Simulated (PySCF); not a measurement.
# C2HAlClF (SMILES C#[C][Al]([F])[Cl]): CCSD(T)/ANO-RCC-VDZP (sfX2C)

Aim: the vertical ionisation energy of C2HAlClF at CCSD(T)/ANO-RCC-VDZP (sfX2C), from 2 runs. The job is set up through a Python script.

The results are computed with PySCF 2.14.0.

### Step 1. Starting point

The species is C2HAlClF (6 atoms), meant as a singlet with charge 0. As SMILES, `C#[C][Al]([F])[Cl]`. The shape is that of a PBE0-D4/def2-TZVP optimisation.

Bond lengths: C1–C2 1.208 Å, C2–Al3 1.878 Å, Al3–F4 1.637 Å, Al3–Cl5 2.072 Å, C1–H6 1.067 Å. Angles: C1–C2–Al3 179.1°, C2–Al3–F4 120.0°, C2–Al3–Cl5 121.8°, F4–Al3–Cl5 118.1°, C2–C1–H6 180.0°.

### Step 2. A single-point energy at CCSD(T)/ANO-RCC-VDZP (sfX2C)

Input file input.py:

```python
# C#[C][Al]([F])[Cl]
from pyscf import gto, cc

molecule = gto.M(
    atom='''
C        0.079200       0.550300       1.791600
C        0.021300       0.146100       0.654200
Al      -0.061900      -0.456300      -1.122700
F       -0.437800      -2.016700      -1.442100
Cl       0.311400       0.805300      -2.722900
H        0.130000       0.907400       2.795800
''',
    verbose=4,
    max_memory=1860,
    basis='ano-rcc-vdzp',
    charge=0,
)

myscf = molecule.RHF()
myscf = myscf.sfx2c1e()
myscf.conv_tol = 1e-10
myscf.kernel()
if not myscf.converged:
    myscf = myscf.newton().run(myscf.mo_coeff, myscf.mo_occ)

mycc = cc.CCSD(myscf, frozen=13)
mycc.kernel()
e_t = mycc.ccsd_t()
energy = mycc.e_tot + e_t
print('Final energy', energy)
```

The run is started by

```bash
$ OMP_NUM_THREADS=1 python input.py
```

What it wrote:

```text
PySCF version 2.14.0

[INPUT] num. atoms = 6
[INPUT] num. electrons = 52
[INPUT] charge = 0
[INPUT] spin (= nelec alpha-beta = 2S) = 0
[INPUT] symmetry False subgroup None
[INPUT] Mole.unit = angstrom
[INPUT] Symbol           X                Y                Z      unit          X                Y                Z       unit  Magmom
[INPUT]  1 C      0.079200000000   0.550300000000   1.791600000000 AA    0.149666309066   1.039916286348   3.385633324771 Bohr   0.0
[INPUT]  2 C      0.021300000000   0.146100000000   0.654200000000 AA    0.040251166453   0.276088986799   1.236258830690 Bohr   0.0
[INPUT]  3 Al    -0.061900000000  -0.456300000000  -1.122700000000 AA   -0.116974047111  -0.862282030639  -2.121595520049 Bohr   0.0
[INPUT]  4 F     -0.437800000000  -2.016700000000  -1.442100000000 AA   -0.827322097335  -3.811010675410  -2.725174044235 Bohr   0.0
[INPUT]  5 Cl     0.311400000000   0.805300000000  -2.722900000000 AA    0.588460715190   1.521796448112  -5.145535264578 Bohr   0.0
[INPUT]  6 H      0.130000000000   0.907400000000   2.795800000000 AA    0.245664396193   1.714737485430   5.283296299059 Bohr   0.0

nuclear repulsion = 223.168863960022
number of shells = 17
number of NR pGTOs = 359
number of NR cGTOs = 83
basis = ano-rcc-vdzp
ecp = {}

******** <class 'pyscf.x2c.sfx2c1e.sfX2C1eRHF'> ********
method = sfX2C1eRHF
initial guess = minao
damping factor = 0
level_shift factor = 0
DIIS = <class 'pyscf.scf.diis.CDIIS'>
diis_start_cycle = 1
diis_space = 8
diis_damp = 0
SCF conv_tol = 1e-10
SCF conv_tol_grad = None
SCF max_cycles = 50
direct_scf = True
direct_scf_tol = 1e-13

******** <class 'pyscf.x2c.sfx2c1e.SpinFreeX2CHelper'> ********
approx = 1e
xuncontract = 1
Set gradient conv threshold to 1e-05
Initial guess from minao.
init E= -879.706559608762
  HOMO = -0.318351624639376  LUMO = 0.00952643856242918  gap/eV = 8.92202
cycle= 1 E= -879.22776699025  delta_E= 0.479  |g|= 0.573  |ddm|= 3.28
  HOMO = -0.442015132576769  LUMO = 0.0367452498532224  gap/eV = 13.02773
cycle= 2 E= -879.292554776937  delta_E= -0.0648  |g|= 0.353  |ddm|= 0.742
  HOMO = -0.430215644361628  LUMO = 0.0512493354663164  gap/eV = 13.10133
cycle= 3 E= -879.314931486207  delta_E= -0.0224  |g|= 0.0551  |ddm|= 0.222
  HOMO = -0.423970119549612  LUMO = 0.0594402466695625  gap/eV = 13.15427
cycle= 4 E= -879.316021399088  delta_E= -0.00109  |g|= 0.0142  |ddm|= 0.09
  HOMO = -0.42406985526604  LUMO = 0.0582227199521785  gap/eV = 13.12385
cycle= 5 E= -879.316102183561  delta_E= -8.08e-05  |g|= 0.00293  |ddm|= 0.0225
  HOMO = -0.424191309320492  LUMO = 0.0579938584332726  gap/eV = 13.12093
cycle= 6 E= -879.316108630837  delta_E= -6.45e-06  |g|= 0.00129  |ddm|= 0.00599
  HOMO = -0.424096291527704  LUMO = 0.0580988425061149  gap/eV = 13.12120
cycle= 7 E= -879.31611030623  delta_E= -1.68e-06  |g|= 0.000832  |ddm|= 0.00281
  HOMO = -0.42408679484142  LUMO = 0.0580933442319962  gap/eV = 13.12079
cycle= 8 E= -879.316111077314  delta_E= -7.71e-07  |g|= 0.000423  |ddm|= 0.00202
  HOMO = -0.42411659113184  LUMO = 0.0581189435090659  gap/eV = 13.12230
cycle= 9 E= -879.316111448783  delta_E= -3.71e-07  |g|= 0.00015  |ddm|= 0.00198
  HOMO = -0.42411842267006  LUMO = 0.0581340954548732  gap/eV = 13.12276
cycle= 10 E= -879.316111494582  delta_E= -4.58e-08  |g|= 3.54e-05  |ddm|= 0.000805
  HOMO = -0.424129424584372  LUMO = 0.0581314084864077  gap/eV = 13.12299
cycle= 11 E= -879.316111496201  delta_E= -1.62e-09  |g|= 8.81e-06  |ddm|= 0.000153
  HOMO = -0.424128089436472  LUMO = 0.0581323620607392  gap/eV = 13.12298
cycle= 12 E= -879.31611149625  delta_E= -4.91e-11  |g|= 4.1e-06  |ddm|= 2.17e-05
  HOMO = -0.424128570707835  LUMO = 0.0581321850584953  gap/eV = 13.12298
Extra cycle  E= -879.316111496255  delta_E= -5e-12  |g|= 2.55e-06  |ddm|= 5.03e-06
converged SCF energy = -879.316111496255

******** <class 'pyscf.cc.ccsd.CCSD'> ********
CC2 = 0
CCSD nocc = 13, nmo = 70
frozen orbitals 13
max_cycle = 50
direct = 0
conv_tol = 1e-07
conv_tol_normt = 1e-05
diis_space = 6
diis_start_cycle = 0
diis_start_energy_diff = 1e+09
Init t2, MP2 energy = -879.959671181155  E_corr(MP2) -0.643559684900257
Init E_corr(CCSD) = -0.643559684901989
cycle = 1  E_corr(CCSD) = -0.643113311222112  dE = 0.00044637368  norm(t1,t2) = 0.0716724
cycle = 2  E_corr(CCSD) = -0.660894812885789  dE = -0.0177815017  norm(t1,t2) = 0.0247304
cycle = 3  E_corr(CCSD) = -0.660906714138339  dE = -1.19012526e-05  norm(t1,t2) = 0.0124643
cycle = 4  E_corr(CCSD) = -0.663486993852443  dE = -0.00258027971  norm(t1,t2) = 0.00546554
cycle = 5  E_corr(CCSD) = -0.663764305731204  dE = -0.000277311879  norm(t1,t2) = 0.00153622
cycle = 6  E_corr(CCSD) = -0.663642351154645  dE = 0.000121954577  norm(t1,t2) = 0.000580398
cycle = 7  E_corr(CCSD) = -0.663624560208589  dE = 1.77909461e-05  norm(t1,t2) = 0.000159808
cycle = 8  E_corr(CCSD) = -0.663636196319124  dE = -1.16361105e-05  norm(t1,t2) = 6.19901e-05
cycle = 9  E_corr(CCSD) = -0.663639342753642  dE = -3.14643452e-06  norm(t1,t2) = 2.75245e-05
cycle = 10  E_corr(CCSD) = -0.663639238616253  dE = 1.04137389e-07  norm(t1,t2) = 9.68273e-06
cycle = 11  E_corr(CCSD) = -0.663639237036919  dE = 1.57933433e-09  norm(t1,t2) = 4.22821e-06
CCSD converged
E(CCSD) = -879.979750733292  E_corr = -0.6636392370369185
CCSD(T) correction = -0.0223854836932928
Final energy -880.0021362169853
```

Run time: 38 s. Hardware: 1 thread of Arm Neoverse V1, shared host; peak memory 0.35 GiB.

### Step 3. The doublet cation

Input file calc.py:

```python
from pyscf import gto, cc

molecule = gto.M(
    atom=[
    ('C', (0.079200, 0.550300, 1.791600)),
    ('C', (0.021300, 0.146100, 0.654200)),
    ('Al', (-0.061900, -0.456300, -1.122700)),
    ('F', (-0.437800, -2.016700, -1.442100)),
    ('Cl', (0.311400, 0.805300, -2.722900)),
    ('H', (0.130000, 0.907400, 2.795800)),
],
    charge=1,
    spin=1,
    basis='ano-rcc-vdzp',
    verbose=4,
    max_memory=1860,
)

calc0 = molecule.UHF()
calc0 = calc0.sfx2c1e()
calc0.conv_tol = 1e-10
calc0.kernel()
if not calc0.converged:
    calc0 = calc0.newton().run(calc0.mo_coeff, calc0.mo_occ)

mycc = cc.CCSD(calc0, frozen=13)
mycc.kernel()
e_t = mycc.ccsd_t()
energy = mycc.e_tot + e_t
print('E = %.10f Eh' % energy)
```

The run is started by

```bash
$ OMP_NUM_THREADS=1 python calc.py
```

What it wrote:

```text
PySCF version 2.14.0

[INPUT] num. atoms = 6
[INPUT] num. electrons = 51
[INPUT] charge = 1
[INPUT] spin (= nelec alpha-beta = 2S) = 1
[INPUT] symmetry False subgroup None
[INPUT] Mole.unit = angstrom
[INPUT] Symbol           X                Y                Z      unit          X                Y                Z       unit  Magmom
[INPUT]  1 C      0.079200000000   0.550300000000   1.791600000000 AA    0.149666309066   1.039916286348   3.385633324771 Bohr   0.0
[INPUT]  2 C      0.021300000000   0.146100000000   0.654200000000 AA    0.040251166453   0.276088986799   1.236258830690 Bohr   0.0
[INPUT]  3 Al    -0.061900000000  -0.456300000000  -1.122700000000 AA   -0.116974047111  -0.862282030639  -2.121595520049 Bohr   0.0
[INPUT]  4 F     -0.437800000000  -2.016700000000  -1.442100000000 AA   -0.827322097335  -3.811010675410  -2.725174044235 Bohr   0.0
[INPUT]  5 Cl     0.311400000000   0.805300000000  -2.722900000000 AA    0.588460715190   1.521796448112  -5.145535264578 Bohr   0.0
[INPUT]  6 H      0.130000000000   0.907400000000   2.795800000000 AA    0.245664396193   1.714737485430   5.283296299059 Bohr   0.0

nuclear repulsion = 223.168863960022
number of shells = 17
number of NR pGTOs = 359
number of NR cGTOs = 83
basis = ano-rcc-vdzp
ecp = {}

[... 101 lines left out ...]
converged SCF energy = -878.948807908851  <S^2> = 0.7557511  2S+1 = 2.0057429
[... 12 lines left out ...]
Init t2, MP2 energy = -0.584506856922243
[... 28 lines left out ...]
UCCSD converged
[... 2 lines left out ...]
E = -879.5857358623 Eh
```

Wall time 3 min (1 thread of Arm Neoverse V1, shared host); peak memory 1.1 GiB.

### Step 4. Results

Level: CCSD(T)/ANO-RCC-VDZP (sfX2C), 13 core orbitals frozen.

| quantity | value |
| --- | --- |
| singlet C2HAlClF: total energy | -880.00214 Eh |
| singlet C2HAlClF: dipole moment (Hartree–Fock density) | 2.73 D |
| singlet C2HAlClF: HOMO energy (Hartree–Fock orbitals) | -11.54 eV |
| singlet C2HAlClF: LUMO energy (Hartree–Fock orbitals) | 1.58 eV |
| singlet C2HAlClF: HOMO–LUMO gap (Hartree–Fock orbitals) | 13.12 eV |
| singlet C2HAlClF: correlation energy (13 core orbitals frozen) | -686.0 mEh |
| singlet C2HAlClF: (T) correction | -22.39 mEh |
| singlet C2HAlClF: T1 diagnostic | 0.013 |
| doublet cation: total energy | -879.58574 Eh |
| doublet cation: HOMO energy (Hartree–Fock orbitals) (highest over α and β) | -17.32 eV |
| doublet cation: LUMO energy (Hartree–Fock orbitals) (lowest over α and β) | -8.63 eV |
| doublet cation: correlation energy (13 core orbitals frozen) | -636.9 mEh |
| doublet cation: (T) correction | -18.57 mEh |
| doublet cation: ⟨S²⟩ of the reference determinant | 0.756 |
| doublet cation: T1 diagnostic | 0.022 |
| vertical ionisation energy (to the doublet cation) | 11.331 eV |

**Reading.** The vertical ionisation energy comes to 11.33 eV (1093 kJ/mol). The triples (singlet C2HAlClF) make up 3.3 % of the correlation energy. Mulliken charges (doublet cation) of the mean-field density run from -0.59 on F4 to +1.27 on Al3; they depend strongly on the basis. The triples (doublet cation) make up 2.9 % of the correlation energy.
